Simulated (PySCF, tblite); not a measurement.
# C₅H₁₃OP: changes of charge

What do calculations give for the changes of charge of C₅H₁₃OP (`CCCP(C)CO`)?

Computed with tblite 0.8.0 and PySCF 2.14.0 and routines of our own; the level stands in each step. Atoms count from 0.

## Step 1: The system as given

20 atoms, charge 0, multiplicity 1; geometry from: start built from the parent or by distance geometry.

## Step 2: Relaxing the molecule with GFN2-xTB

Job settings and geometry (Å):

```
{"job": {"kind": "relax", "xc": "GFN2-xTB", "basis": "xTB"}, "charge": 0, "multiplicity": 1}
C     -2.757200    -0.144500     0.202700
C     -1.667300    -0.904500    -0.503400
C     -0.442900    -0.051900    -0.866900
P      0.559300     0.535600     0.542900
C      1.452800    -1.034300     0.981700
C      1.884100     1.401900    -0.355800
O      2.962100     1.848900     0.468100
H     -2.443400     0.265900     1.181900
H     -3.102300     0.691000    -0.413800
H     -3.640800    -0.798200     0.388900
H     -2.077000    -1.358200    -1.402800
H     -1.355900    -1.756800     0.156000
H     -0.822900     0.838000    -1.404500
H      0.185500    -0.613900    -1.565800
H      2.245200    -0.813400     1.693600
H      0.769200    -1.758200     1.439500
H      1.908900    -1.478300     0.086500
H      2.317900     0.760500    -1.135800
H      1.469500     2.294000    -0.824800
H      2.545100     2.097800     1.325700
```

On the command line:

```console
OMP_NUM_THREADS=1 python redox_run.py task.json out
```

One launch serves the whole session: the jobs run in the order shown.

Log:

```text
step      E/eV     max force
  0    -650.27512    1.723
  1    -650.38973    0.679
  2    -650.40730    0.340
  3    -650.41685    0.263
  4    -650.42283    0.212
  5    -650.42893    0.198
  6    -650.43306    0.157
  7    -650.43537    0.134
  8    -650.43706    0.125
  9    -650.43960    0.160
 10    -650.44338    0.235
 11    -650.44744    0.220
 12    -650.45037    0.116
 13    -650.45251    0.126
 14    -650.45441    0.141
 15    -650.45599    0.130
 16    -650.45715    0.099
 17    -650.45783    0.118
 18    -650.45845    0.083
 19    -650.45920    0.085
 20    -650.46028    0.087
 21    -650.46083    0.065
 22    -650.46127    0.040
 23    -650.46161    0.051
 24    -650.46193    0.058
 25    -650.46221    0.045
 26    -650.46249    0.040
 27    -650.46277    0.039
 28    -650.46303    0.042
 29    -650.46325    0.038
 30    -650.46343    0.036
 31    -650.46360    0.038
 32    -650.46381    0.043
 33    -650.46403    0.050
 34    -650.46423    0.038
 35    -650.46442    0.044
 36    -650.46461    0.034
 37    -650.46482    0.043
 38    -650.46498    0.038
 39    -650.46508    0.018
 40    -650.46515    0.024
 41    -650.46522    0.022
 42    -650.46530    0.029
 43    -650.46540    0.025
 44    -650.46551    0.023
 45    -650.46562    0.025
 46    -650.46572    0.026
 47    -650.46582    0.025
 48    -650.46590    0.021
 49    -650.46599    0.024
 50    -650.46610    0.024
 51    -650.46623    0.025
 52    -650.46636    0.026
 53    -650.46645    0.022
 54    -650.46652    0.016
 55    -650.46658    0.018
 56    -650.46664    0.019
 57    -650.46672    0.023
 58    -650.46681    0.021
 59    -650.46689    0.018
 60    -650.46695    0.021
 61    -650.46702    0.023
 62    -650.46711    0.026
 63    -650.46724    0.029
 64    -650.46739    0.033
 65    -650.46753    0.027
 66    -650.46764    0.031
 67    -650.46774    0.030
 68    -650.46782    0.019
 69    -650.46789    0.018
 70    -650.46794    0.014
 71    -650.46797    0.016
 72    -650.46801    0.017
 73    -650.46806    0.020
 74    -650.46811    0.017
 75    -650.46816    0.017
 76    -650.46822    0.017
 77    -650.46827    0.016
 78    -650.46833    0.017
 79    -650.46838    0.017
 80    -650.46843    0.015
 81    -650.46847    0.013
 82    -650.46851    0.015
 83    -650.46854    0.013
 84    -650.46857    0.013
 85    -650.46860    0.014
 86    -650.46862    0.014
 87    -650.46865    0.013
 88    -650.46868    0.015
 89    -650.46872    0.012
 90    -650.46874    0.013
 91    -650.46878    0.015
 92    -650.46883    0.019
 93    -650.46891    0.025
 94    -650.46897    0.020
 95    -650.46901    0.012
 96    -650.46904    0.013
 97    -650.46907    0.015
 98    -650.46911    0.020
 99    -650.46916    0.020
100    -650.46922    0.020
101    -650.46929    0.022
102    -650.46937    0.021
103    -650.46943    0.017
104    -650.46948    0.015
105    -650.46952    0.014
106    -650.46957    0.017
107    -650.46961    0.015
108    -650.46965    0.020
109    -650.46967    0.010
```

Step by step: (not every step is listed)

| step | energy from step 0 (eV) | largest force (eV/Å) |
| --- | --- | --- |
| 0 | 0.0000 | 1.7233 |
| 1 | -0.1146 | 0.6786 |
| 2 | -0.1322 | 0.3403 |
| 3 | -0.1417 | 0.2627 |
| 4 | -0.1477 | 0.2117 |
| 5 | -0.1538 | 0.1982 |
| 6 | -0.1579 | 0.1567 |
| 7 | -0.1603 | 0.1344 |
| 8 | -0.1619 | 0.1248 |
| 17 | -0.1827 | 0.1175 |
| 26 | -0.1874 | 0.0400 |
| 35 | -0.1893 | 0.0443 |
| 44 | -0.1904 | 0.0231 |
| 53 | -0.1913 | 0.0220 |
| 62 | -0.1920 | 0.0256 |
| 71 | -0.1929 | 0.0159 |
| 80 | -0.1933 | 0.0152 |
| 89 | -0.1936 | 0.0119 |
| 98 | -0.1940 | 0.0202 |
| 104 | -0.1944 | 0.0154 |
| 105 | -0.1944 | 0.0137 |
| 106 | -0.1944 | 0.0175 |
| 107 | -0.1945 | 0.0150 |
| 108 | -0.1945 | 0.0199 |
| 109 | -0.1945 | 0.0097 |

Distances of close pairs at the start and the end, largest changes first:

| bond | before (Å) | after (Å) | change (Å) |
| --- | --- | --- | --- |
| P3–C5 | 1.820 | 1.877 | +0.057 |
| C2–P3 | 1.827 | 1.866 | +0.039 |
| C1–H11 | 1.122 | 1.092 | -0.029 |
| C0–H9 | 1.115 | 1.088 | -0.027 |
| C5–O6 | 1.429 | 1.407 | -0.022 |
| O6–H19 | 0.986 | 0.964 | -0.022 |
| C0–H7 | 1.107 | 1.089 | -0.019 |
| C0–C1 | 1.505 | 1.522 | +0.017 |

The end geometry stands in the next job.

## Step 3: Infrared spectrum with GFN2-xTB

Job settings and geometry (Å):

```
{"job": {"kind": "ir", "xc": "GFN2-xTB", "basis": "xTB"}, "charge": 0, "multiplicity": 1}
C     -2.686624    -0.179899     0.256893
C     -1.650905    -0.912686    -0.583842
C     -0.458143    -0.021546    -0.914983
P      0.482063     0.526109     0.600784
C      1.361888    -1.049713     1.006426
C      1.888528     1.355402    -0.325172
O      2.889871     1.785409     0.564067
H     -2.241335     0.146064     1.195262
H     -3.051497     0.699241    -0.270000
H     -3.532017    -0.827648     0.477137
H     -2.109990    -1.251182    -1.516954
H     -1.306188    -1.799389    -0.046812
H     -0.810660     0.884399    -1.416901
H      0.228844    -0.539240    -1.592748
H      2.247475    -0.799705     1.588296
H      0.717153    -1.684628     1.611584
H      1.658897    -1.580397     0.102288
H      2.370879     0.652499    -1.011019
H      1.486493     2.197635    -0.908771
H      2.504972     2.420632     1.178394
```

Log:

```text
mode    cm-1     km/mol
  1      38.8      0.04
  2      75.2      3.58
  3     106.3      0.73
  4     129.8      1.01
  5     158.7      0.35
  6     198.4      2.60
  7     228.8      0.66
  8     267.3     20.76
  9     300.1     26.89
 10     338.3      5.04
 11     367.4    139.46
 12     417.8      1.32
 13     670.4     11.37
 14     692.4      9.60
 15     741.0     31.99
 16     784.5      5.08
 17     809.4     12.91
 18     842.5      0.26
 19     891.2     31.90
 20     914.8     37.84
 21     942.1      1.60
 22    1034.1      5.20
 23    1060.0     21.08
 24    1066.1     83.76
 25    1110.3     19.19
 26    1117.9      1.71
 27    1197.7      1.39
 28    1234.7      1.68
 29    1255.0     19.00
 30    1280.2      5.20
 31    1311.3     87.15
 32    1317.6     14.12
 33    1341.8      1.53
 34    1412.5      3.34
 35    1431.6      1.13
 36    1442.6      3.34
 37    1443.8      2.51
 38    1454.1      3.43
 39    1493.7      0.22
 40    1495.6      3.28
 41    1501.4      1.60
 42    2849.1     44.64
 43    2917.0     21.55
 44    2936.9     23.10
 45    2945.3     12.79
 46    2953.0     58.94
 47    2976.0     32.34
 48    2983.8     13.64
 49    3010.7     15.06
 50    3015.2      7.11
 51    3023.1     45.86
 52    3031.8     46.14
 53    3036.1     32.74
 54    3539.0     10.93
ZPE 449.403  H(298)-E 479.357  G(298)-E 357.731 kJ/mol  S 407.94 J/(mol K)
```

The strongest bands and the atoms that carry them (share of the mass-weighted mode):

| cm⁻¹ | km/mol | atoms |
| --- | --- | --- |
| 367 | 139.5 | H19 53 %, O6 17 %, C5 10 % |
| 915 | 37.8 | H16 28 %, H15 16 %, C4 12 % |
| 1066 | 83.8 | C5 33 %, O6 31 % |
| 1311 | 87.2 | H19 40 %, H17 25 % |
| 2849 | 44.6 | H18 93 % |
| 2953 | 58.9 | H10 65 %, H12 17 % |
| 3023 | 45.9 | H7 86 % |
| 3032 | 46.1 | H8 70 %, H9 16 % |

## Step 4: Relaxing the molecule at PBE0-D3(BJ)/def2-SVP

The job, as its differences from that of step 3:

```diff
@@ -1,2 +1,2 @@
-{"job": {"kind": "ir", "xc": "GFN2-xTB", "basis": "xTB"}, "charge": 0, "multiplicity": 1}
+{"job": {"xc": "PBE0", "basis": "def2-SVP", "d3": "d3bj", "grid": 1, "kind": "geom"}, "charge": 0, "multiplicity": 1}
 C     -2.686624    -0.179899     0.256893
```

Log:

```text
step   0  E = -614.18116740  max force = 0.015377
step   1  E = -614.18322373  max force = 0.003991
step   2  E = -614.18328698  max force = 0.000492
step   3  E = -614.18329029  max force = 0.000238
optimisation converged
```

It took 93 s on 1 thread of Intel Xeon at 2.70GHz, shared host; peak memory 0.67 GiB.

The steps of the relaxation:

| step | energy from step 0 (eV) | largest force component (eV/Å) |
| --- | --- | --- |
| 0 | 0.0000 | 0.7907 |
| 1 | -0.0560 | 0.2052 |
| 2 | -0.0577 | 0.0253 |
| 3 | -0.0578 | 0.0122 |

Distances of close pairs at the start and the end, largest changes first:

| bond | before (Å) | after (Å) | change (Å) |
| --- | --- | --- | --- |
| C0–H8 | 1.088 | 1.102 | +0.014 |
| C4–H16 | 1.090 | 1.103 | +0.013 |
| C0–H9 | 1.088 | 1.100 | +0.013 |
| C0–H7 | 1.089 | 1.101 | +0.013 |
| C4–H14 | 1.089 | 1.100 | +0.012 |
| C1–H11 | 1.092 | 1.104 | +0.012 |
| C4–H15 | 1.089 | 1.100 | +0.011 |
| C2–H12 | 1.094 | 1.105 | +0.011 |

The next job starts from the end point, and lists it.

| at the end point | value |
| --- | --- |
| point group (found at 0.08 Å tolerance) | C1 |
| rotational constants (GHz, main isotopes) | 4.264, 1.047, 0.980 |
| dipole moment (D) | 1.33 |

## Step 5: Single point (C₅H₁₃OP): B3LYP-D3(BJ)/ma-def2-SVP

Geometry: PBE0-D3(BJ)/def2-SVP.

Job settings and geometry (Å):

```
{"job": {"kind": "sp", "xc": "B3LYP", "basis": "ma-def2-SVP", "d3": "d3bj", "grid": 2}, "charge": 0, "multiplicity": 1}
C     -2.728751    -0.203146     0.228688
C     -1.658342    -0.880588    -0.614062
C     -0.457503     0.010701    -0.927579
P      0.512499     0.520043     0.575540
C      1.370250    -1.059117     1.001687
C      1.936117     1.373565    -0.280043
O      2.915884     1.772316     0.639784
H     -2.325587     0.133974     1.196427
H     -3.131221     0.685797    -0.283352
H     -3.570551    -0.882710     0.429903
H     -2.099906    -1.220565    -1.566286
H     -1.310386    -1.798522    -0.108505
H     -0.800569     0.939128    -1.417960
H      0.218269    -0.496201    -1.639073
H      2.262969    -0.792695     1.587452
H      0.730581    -1.702218     1.623280
H      1.688643    -1.619460     0.107066
H      2.423191     0.689165    -0.995049
H      1.527306     2.220393    -0.868809
H      2.485114     2.324782     1.302769
```

Log:

```text
coarse grid: 16200 points
cycle   1  E = -614.4788750287  dE =  4.006e-01  |g| = 6.982e-01  |ddm| = 4.725e+00
cycle   2  E = -614.3470448596  dE =  1.318e-01  |g| = 1.071e+00  |ddm| = 2.275e+00
cycle   3  E = -614.5862115510  dE = -2.392e-01  |g| = 1.053e-01  |ddm| = 1.486e+00
cycle   4  E = -614.5881739261  dE = -1.962e-03  |g| = 4.498e-02  |ddm| = 1.699e-01
cycle   5  E = -614.5886590079  dE = -4.851e-04  |g| = 8.235e-03  |ddm| = 7.591e-02
cycle   6  E = -614.5886744278  dE = -1.542e-05  |g| = 3.663e-03  |ddm| = 2.047e-02
cycle   7  E = -614.5886779633  dE = -3.535e-06  |g| = 4.421e-04  |ddm| = 5.301e-03
final grid: 149016 points
cycle   8  E = -614.6836962862  dE = -3.978e-05  |g| = 5.908e-03  |ddm| = 6.606e-02
cycle   9  E = -614.6836908194  dE =  5.467e-06  |g| = 7.508e-03  |ddm| = 1.648e-02
cycle  10  E = -614.6837056046  dE = -1.479e-05  |g| = 4.442e-04  |ddm| = 9.866e-03
cycle  11  E = -614.6837056389  dE = -3.433e-08  |g| = 2.353e-04  |ddm| = 8.934e-04
cycle  12  E = -614.6837056498  dE = -1.094e-08  |g| = 4.163e-05  |ddm| = 2.790e-04
cycle  13  E = -614.6837056503  dE = -4.015e-10  |g| = 1.569e-05  |ddm| = 1.026e-04
converged SCF energy = -614.6837056503
```

Wall time 28 s (1 thread of Intel Xeon at 2.70GHz, shared host); peak memory 0.69 GiB.

## Step 6: Single point (C5H13OP+ (doublet)): B3LYP-D3(BJ)/ma-def2-SVP

Geometry: PBE0-D3(BJ)/def2-SVP, that of another charge or spin state.

The job, as its differences from that of step 5:

```diff
@@ -1,2 +1,2 @@
-{"job": {"kind": "sp", "xc": "B3LYP", "basis": "ma-def2-SVP", "d3": "d3bj", "grid": 2}, "charge": 0, "multiplicity": 1}
+{"job": {"kind": "sp", "xc": "B3LYP", "basis": "ma-def2-SVP", "d3": "d3bj", "grid": 2}, "charge": 1, "multiplicity": 2}
 C     -2.728751    -0.203146     0.228688
```

Log:

```text
final grid: 149016 points
cycle   1  E = -614.2745545660  dE =  4.905e-02  |g| = 3.813e-01  |ddm| = 1.433e+00
cycle   2  E = -614.1817073509  dE =  9.285e-02  |g| = 5.876e-01  |ddm| = 1.780e+00
cycle   3  E = -614.3659009356  dE = -1.842e-01  |g| = 8.183e-02  |ddm| = 9.468e-01
cycle   4  E = -614.3690427169  dE = -3.142e-03  |g| = 4.809e-02  |ddm| = 1.909e-01
cycle   5  E = -614.3700499331  dE = -1.007e-03  |g| = 9.569e-03  |ddm| = 7.266e-02
cycle   6  E = -614.3701366677  dE = -8.673e-05  |g| = 6.217e-03  |ddm| = 2.912e-02
cycle   7  E = -614.3701753310  dE = -3.866e-05  |g| = 3.429e-03  |ddm| = 1.917e-02
cycle   8  E = -614.3701919163  dE = -1.659e-05  |g| = 1.352e-03  |ddm| = 1.529e-02
cycle   9  E = -614.3701960360  dE = -4.120e-06  |g| = 6.296e-04  |ddm| = 8.393e-03
cycle  10  E = -614.3701971698  dE = -1.134e-06  |g| = 2.580e-04  |ddm| = 4.898e-03
cycle  11  E = -614.3701973771  dE = -2.073e-07  |g| = 8.306e-05  |ddm| = 2.587e-03
cycle  12  E = -614.3701973862  dE = -9.048e-09  |g| = 5.057e-05  |ddm| = 3.405e-04
converged SCF energy = -614.3701973862
```

It took 70 s on 1 thread of Intel Xeon at 2.70GHz, shared host; peak memory 0.71 GiB.

[end of part 1 of 3]
